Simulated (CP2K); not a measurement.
**C2H4Cl2Si (SMILES C=C(Cl)[SiH2]Cl) at PM6**

What is the energy change on altering one bond length of C2H4Cl2Si at PM6? 

Program for the calculation: CP2K 2026.2.

3 further runs of the same task are left out: 3 set aside as unsound or not needed.

### Step 1. The system as given

C2H4Cl2Si has 9 atoms, charge 0, and is taken as a singlet. SMILES: `C=C(Cl)[SiH2]Cl`. Geometry: relaxed at GFN2-xTB. This is one conformer, not always the lowest.

Bond lengths: C1–C2 1.323 Å, C2–Cl3 1.739 Å, C2–Si4 1.902 Å, Si4–Cl5 2.010 Å, C1–H6 1.078 Å, C1–H7 1.077 Å, Si4–H8 1.457 Å, Si4–H9 1.460 Å. Some angles: C1–C2–Cl3 119.1°, C1–C2–Si4 125.7°, Cl3–C2–Si4 115.2°, C2–Si4–Cl5 108.0°, C2–C1–H6 123.2°, C2–C1–H7 119.9°, C2–Si4–H8 108.9°, C2–Si4–H9 108.9°, Cl5–Si4–H8 109.7°, Cl5–Si4–H9 108.5°.

### Step 2. Energy and forces at PM6

Contents of run.inp:

```
&GLOBAL
    PROJECT_NAME run
    RUN_TYPE ENERGY_FORCE
    PRINT_LEVEL MEDIUM
&END GLOBAL

&FORCE_EVAL
    METHOD QS
    &DFT
        CHARGE 0
        MULTIPLICITY 1
        &QS
            METHOD PM6
            EPS_DEFAULT 1.0E-10
            &SE
                &COULOMB
                    CUTOFF [angstrom] 50
                    RC_RANGE [angstrom] 0
                &END COULOMB
                &EXCHANGE
                    CUTOFF [angstrom] 50
                    RC_RANGE [angstrom] 0
                &END EXCHANGE
            &END SE
        &END QS
        &POISSON
            PERIODIC NONE
            POISSON_SOLVER ANALYTIC
        &END POISSON
        &SCF
            SCF_GUESS ATOMIC
            EPS_SCF 1.0E-06
            MAX_SCF 50
            &OT ON
                MINIMIZER DIIS
                PRECONDITIONER FULL_ALL
            &END OT
            &OUTER_SCF
                EPS_SCF 1.0E-06
                MAX_SCF 8
            &END OUTER_SCF
        &END SCF
        &PRINT
            &MOMENTS
                PERIODIC F
                REFERENCE COM
                MAX_MOMENT 1
            &END MOMENTS
            &MO_CUBES
                NLUMO 1
                NHOMO -1
                WRITE_CUBE F
            &END MO_CUBES
            &HIRSHFELD OFF
            &END HIRSHFELD
        &END PRINT
    &END DFT
    &SUBSYS
        &CELL
            ABC [angstrom] 15.8 15.5 16
            PERIODIC NONE
        &END CELL
        &COORD
            C      7.458850     8.861890     9.309670
            C      8.044320     8.048590     8.445530
            Cl     9.781310     7.984320     8.386770
            Si     7.150090     6.897380     7.223280
            Cl     6.018690     8.035680     6.013270
            H      8.006260     9.496690     9.986730
            H      6.384020     8.909300     9.360050
            H      8.145320     6.182880     6.435530
            H      6.272100     6.003310     7.973260
        &END COORD
    &END SUBSYS
    &PRINT
        &FORCES ON
        &END FORCES
    &END PRINT
&END FORCE_EVAL
```

On the command line:

```
OMP_NUM_THREADS=1 cp2k.psmp run.inp > run.out
```

Output:

```text
CP2K| version string:                                       CP2K version 2026.2
[...]
 GLOBAL| Method name                                                        CP2K
[...]
 GLOBAL| Run type                                                   ENERGY_FORCE
[...]
                             - Atoms:                                          9
[...]
                             - Spherical basis functions:                     39
[...]
 Number of electrons:                                                         30
[...]
     1 OT DIIS     0.15E+00    0.0     0.25774474       -27.6324986143 -2.76E+01
[...]
     6 OT DIIS     0.15E+00    0.0     0.00000037       -32.4182684577 -2.16E-10
  *** SCF run converged in     6 steps ***
  Core-core repulsion energy [eV]:                           1810.16444924048324
  Core Hamiltonian energy [eV]:                             -1387.30252846652775
  Two-electron integral energy [eV]:                        -2610.01573547994940
  Electronic energy [eV]:                                   -2692.31039620650245
  Total energy [eV]:                                         -882.14594696601932
  Atomic reference energy [eV]:                               880.71090484367198
  Heat of formation [kcal/mol]:                               -33.09286012512094
[...]
 SE_DIPOLE| Moment [Debye]          1.14722691       0.49338575      -0.75252533
 SE_DIPOLE| Derivative [a.u.]       0.00000000       0.00000000       0.00000000
 *** WARNING in qs_scf_post_se.F:140 :: Printing of MO cube files not ***
 *** implemented for Semi-Empirical method.                           ***
 ENERGY| Total FORCE_EVAL ( QS ) energy [hartree]            -32.418268457671800
 FORCES| Atomic forces [hartree/bohr]
 FORCES|   Atom     x               y               z               |f|
 FORCES|      1 -1.52014954E-03  1.28209404E-04  8.02265828E-04   1.72363649E-03
 FORCES|      2 -3.83161876E-03 -1.68646076E-02 -1.70626471E-02   2.42946540E-02
 FORCES|      3  3.86041940E-03 -8.67232250E-04 -8.24494951E-04   4.04162364E-03
 FORCES|      4  1.72245738E-02  3.77509282E-03  1.87371465E-02   2.57297091E-02
 FORCES|      5 -9.32363556E-03  8.62420836E-03 -1.00456186E-02   1.61932580E-02
 FORCES|      6 -1.20620999E-03  3.54102478E-03  3.62955067E-03   5.21223916E-03
 FORCES|      7 -5.77631916E-03  5.24763358E-03  5.25056219E-03   9.40595155E-03
 FORCES|      8  1.02828679E-03 -2.12307071E-03 -1.39203559E-03   2.73908124E-03
 FORCES|      9 -4.55347010E-04 -1.46125843E-03  9.05271044E-04   1.77823867E-03
 FORCES| Sum    -1.17961196E-15 -5.55111512E-16 -2.35922393E-16
 FORCES| Total atomic force                                       1.32487454E-15
[...]
```

Run time: 0.78 s. Hardware: 1 thread of Arm Neoverse V1, shared host.

### Step 3. The distorted shape

Contents of job.inp:

```
&GLOBAL
    PROJECT_NAME job
    RUN_TYPE ENERGY_FORCE
    PRINT_LEVEL MEDIUM
&END

&FORCE_EVAL
    METHOD QUICKSTEP
    &DFT
        CHARGE 0
        MULTIPLICITY 1
        ! Quickstep
        &QS
            METHOD PM6
            EPS_DEFAULT 1.0E-10
            &SE
                &COULOMB
                    CUTOFF [angstrom] 50
                    RC_RANGE [angstrom] 0
                &END
                &EXCHANGE
                    CUTOFF [angstrom] 50
                    RC_RANGE [angstrom] 0
                &END
            &END
        &END
        &POISSON
            PERIODIC NONE
            POISSON_SOLVER ANALYTIC
        &END
        &SCF
            SCF_GUESS ATOMIC
            EPS_SCF 1.0E-06
            MAX_SCF 50
            &OT ON
                MINIMIZER DIIS
                PRECONDITIONER FULL_ALL
            &END
            &OUTER_SCF
                EPS_SCF 1.0E-06
                MAX_SCF 8
            &END
        &END
        ! extra output
        &PRINT
            &MOMENTS
                PERIODIC F
                REFERENCE COM
                MAX_MOMENT 1
            &END
            &MO_CUBES
                NLUMO 1
                NHOMO -1
                WRITE_CUBE F
            &END
            &HIRSHFELD OFF
            &END
        &END
    &END
    ! structure
    &SUBSYS
        ! box in angstrom
        &CELL
            ABC [angstrom] 15.8 15.8 16.3
            PERIODIC NONE
        &END
        &COORD
            C      7.253925     9.154224     9.610902
            C      8.044320     8.056256     8.444298
            Cl     9.781310     7.991986     8.385538
            Si     7.150090     6.905046     7.222048
            Cl     6.018690     8.043346     6.012038
            H      7.801335     9.789024    10.287962
            H      6.179095     9.201634     9.661282
            H      8.145320     6.190546     6.434298
            H      6.272100     6.010976     7.972028
        &END
    &END
    ! extra output
    &PRINT
        &FORCES ON
        &END
    &END
&END
```

On the command line:

```
OMP_NUM_THREADS=1 cp2k.psmp -i job.inp > job.out 2>&1
```

Output:

```text
CP2K| version string:                                       CP2K version 2026.2
[...]
 GLOBAL| Method name                                                        CP2K
[...]
 GLOBAL| Run type                                                   ENERGY_FORCE
[...]
                             - Atoms:                                          9
[...]
                             - Spherical basis functions:                     39
[...]
 Number of electrons:                                                         30
[...]
     1 OT DIIS     0.15E+00    0.0     0.24367274       -27.7832888057 -2.78E+01
[...]
     5 OT DIIS     0.15E+00    0.0     0.00000082       -32.2872679287 -1.02E-09
  *** SCF run converged in     5 steps ***
  Core-core repulsion energy [eV]:                           1727.92119315658420
  Core Hamiltonian energy [eV]:                             -1378.27726407237992
  Two-electron integral energy [eV]:                        -2456.45034074384967
  Electronic energy [eV]:                                   -2606.50243444430498
  Total energy [eV]:                                         -878.58124128772045
  Atomic reference energy [eV]:                               880.71090484367198
  Heat of formation [kcal/mol]:                                49.11121218894521
[...]
 SE_DIPOLE| Moment [Debye]          0.85324599       0.18964982      -1.11192164
 SE_DIPOLE| Derivative [a.u.]       0.00000000       0.00000000       0.00000000
 *** WARNING in qs_scf_post_se.F:140 :: Printing of MO cube files not ***
 *** implemented for Semi-Empirical method.                           ***
 ENERGY| Total FORCE_EVAL ( QS ) energy [hartree]            -32.287267928820505
 FORCES| Atomic forces [hartree/bohr]
 FORCES|   Atom     x               y               z               |f|
 FORCES|      1  7.95468791E-02 -1.04962860E-01 -1.11683256E-01   1.72679060E-01
 FORCES|      2 -8.18754754E-02  9.06230174E-02  9.87780062E-02   1.57077113E-01
 FORCES|      3 -2.38730524E-02  8.94774551E-03  8.92290508E-03   2.70111646E-02
 FORCES|      4  1.87232308E-02  1.97423560E-02  3.49207134E-02   4.42693598E-02
 FORCES|      5 -9.01308239E-03  8.09400234E-03 -9.97298285E-03   1.56910457E-02
 FORCES|      6  4.22538023E-03 -1.16628647E-02 -1.24273421E-02   1.75589032E-02
 FORCES|      7  1.08339362E-02 -8.00846853E-03 -8.52039768E-03   1.59407314E-02
 FORCES|      8  1.76196068E-03 -1.38047271E-03 -4.60164918E-04   2.28516129E-03
 FORCES|      9 -3.29776885E-04 -1.39245491E-03  4.42519297E-04   1.49783404E-03
 FORCES| Sum    -1.44328993E-15 -3.60822483E-16  7.49400542E-16
 FORCES| Total atomic force                                       1.66579707E-15
[...]
```

It took 0.74 s on 1 thread of Arm Neoverse V1, shared host.

### Step 4. Results

Level: PM6.

| quantity | value |
| --- | --- |
| first shape: total energy | -32.41827 Eh |
| first shape: dipole moment | 1.46 D |
| first shape: heat of formation at this unrelaxed shape | -33.1 kcal/mol |
| first shape: largest force on an atom | 1.323 eV/Å |
| distorted shape: total energy | -32.28727 Eh |
| distorted shape: dipole moment | 1.41 D |
| distorted shape: heat of formation at this unrelaxed shape | 49.1 kcal/mol |
| distorted shape: largest force on an atom | 8.880 eV/Å |
| energy change with the C1–C2 bond stretched from 1.323 to 1.786 Å | 3.565 eV |

In words: With the C1–C2 bond stretched from 1.323 to 1.786 Å the energy rises by 3.56 eV (344 kJ/mol). The first shape isn't relaxed at this level, so the change isn't measured from a minimum. The largest force (first shape) is 1.32 eV/Å: the shape isn't a stationary point for this species at this level.
